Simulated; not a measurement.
# In16As15N: the cost of one run

Program: an electronic-structure code. Level of theory: DFT PBEsol, scalar-relativistic, plane waves, PAW. These are calculated values, not measurements.

That is the level of the relaxation; later steps name their own.

## (1) Starting point

Symmetry: I-43m, No. 217, cubic system. Conventional cell: a = 11.943 Å, b = 11.943 Å, c = 11.943 Å, α = 90.00°, β = 90.00°, γ = 90.00°. In (site symmetry 3m) is surrounded by 1 N at 2.59 Å and 3 As at 2.59 Å. In (site symmetry m) is surrounded by 4 As at 2.59 Å. N (site symmetry -43m) is surrounded by 4 In at 2.59 Å. Around As (site symmetry m) lie 4 In at 2.59 Å. As (site symmetry -42m) is surrounded by 4 In at 2.59 Å.

As a file:

```xyz
32
Lattice="-5.9716 -5.9716 5.9716 5.9716 5.9716 5.9716 -5.9716 5.9716 -5.9716" Properties=species:S:1:pos:R:3 pbc="T T T"
In    0.0000    0.0000    0.0000
In   -5.9716    2.9858   -2.9858
In   -2.9858    5.9716   -2.9858
In   -5.9716    0.0000    0.0000
In   -2.9858    2.9858    0.0000
In    0.0000    5.9716    0.0000
In   -5.9716   -2.9858    2.9858
In   -2.9858    0.0000    2.9858
In    0.0000    2.9858    2.9858
In    2.9858    5.9716    2.9858
In   -2.9858   -2.9858    5.9716
In    0.0000    0.0000    5.9716
In    2.9858    2.9858    5.9716
In   -5.9716    2.9858    2.9858
In   -2.9858    5.9716    2.9858
In   -2.9858    2.9858    5.9716
N     1.4929    1.4929    1.4929
As   -4.4787    4.4787   -1.4929
As   -1.4929    7.4645   -1.4929
As   -4.4787    1.4929    1.4929
As   -1.4929    4.4787    1.4929
As    1.4929    7.4645    1.4929
As   -4.4787   -1.4929    4.4787
As   -1.4929    1.4929    4.4787
As    1.4929    4.4787    4.4787
As   -1.4929    1.4929   -1.4929
As   -1.4929   -1.4929    7.4645
As    1.4929    1.4929    7.4645
As   -1.4929   -1.4929    1.4929
As   -4.4787    4.4787    4.4787
As   -7.4645    1.4929   -1.4929
As   -7.4645   -1.4929    1.4929
```

(A quick probe on a coarse mesh, which set the mesh and smearing, is not shown.)

## (3) Coarse relaxation

Contents of input.yaml:

```yaml
crystal:
  lattice:
    - [-5.97158697, -5.97158697, 5.97158697]
    - [5.97158697, 5.97158697, 5.97158697]
    - [-5.97158697, 5.97158697, -5.97158697]
  atoms:
    - { symbol: In, position: [0.0, 0.0, 0.0] }
    - { symbol: In, position: [0.25, 0.0, 0.75] }
    - { symbol: In, position: [0.0, 0.25, 0.75] }
    - { symbol: In, position: [0.5, 0.0, 0.5] }
    - { symbol: In, position: [0.25, 0.25, 0.5] }
    - { symbol: In, position: [0.0, 0.5, 0.5] }
    - { symbol: In, position: [0.75, 0.0, 0.25] }
    - { symbol: In, position: [0.5, 0.25, 0.25] }
    - { symbol: In, position: [0.25, 0.5, 0.25] }
    - { symbol: In, position: [0.0, 0.75, 0.25] }
    - { symbol: In, position: [0.75, 0.25, 0.0] }
    - { symbol: In, position: [0.5, 0.5, 0.0] }
    - { symbol: In, position: [0.25, 0.75, 0.0] }
    - { symbol: In, position: [0.75, 0.5, 0.75] }
    - { symbol: In, position: [0.5, 0.75, 0.75] }
    - { symbol: In, position: [0.75, 0.75, 0.5] }
    - { symbol: "N", position: [0.0, 0.25, 0.0] }
    - { symbol: As, position: [0.25, 0.25, 0.75] }
    - { symbol: As, position: [0.0, 0.5, 0.75] }
    - { symbol: As, position: [0.5, 0.25, 0.5] }
    - { symbol: As, position: [0.25, 0.5, 0.5] }
    - { symbol: As, position: [0.0, 0.75, 0.5] }
    - { symbol: As, position: [0.75, 0.25, 0.25] }
    - { symbol: As, position: [0.5, 0.5, 0.25] }
    - { symbol: As, position: [0.25, 0.75, 0.25] }
    - { symbol: As, position: [0.0, 0.0, 0.25] }
    - { symbol: As, position: [0.75, 0.5, 0.0] }
    - { symbol: As, position: [0.5, 0.75, 0.0] }
    - { symbol: As, position: [0.25, 0.0, 0.0] }
    - { symbol: As, position: [0.75, 0.75, 0.75] }
    - { symbol: As, position: [0.5, 0.0, 0.75] }
    - { symbol: As, position: [0.75, 0.0, 0.5] }
basis:
  ecutwfc: 420
kpoints:
  mp_grid: { grid: [4, 4, 4] }
hamiltonian:
  xc: pbesol
scf:
  occupations: { method: gaussian, width: 0.1 }
output:
  forces: true
  stress: true
  eigenvalues: true
relax:
  adjacent_minimum: "off"
  f_tol: 0.05
  max_steps: 80
  cell: { stress_tol: 0.5 }
```

On the command line:

```bash
$ dft run input.yaml --threads 8 --pin off --max-ram 22528MiB --backend cpu --events-out ev --progress --plain --runs-dir out
```

Q: Estimate wall time and peak memory on 8 threads of Arm Neoverse V1, shared host.

About 4.9 min, with a peak of 6.5 GiB.
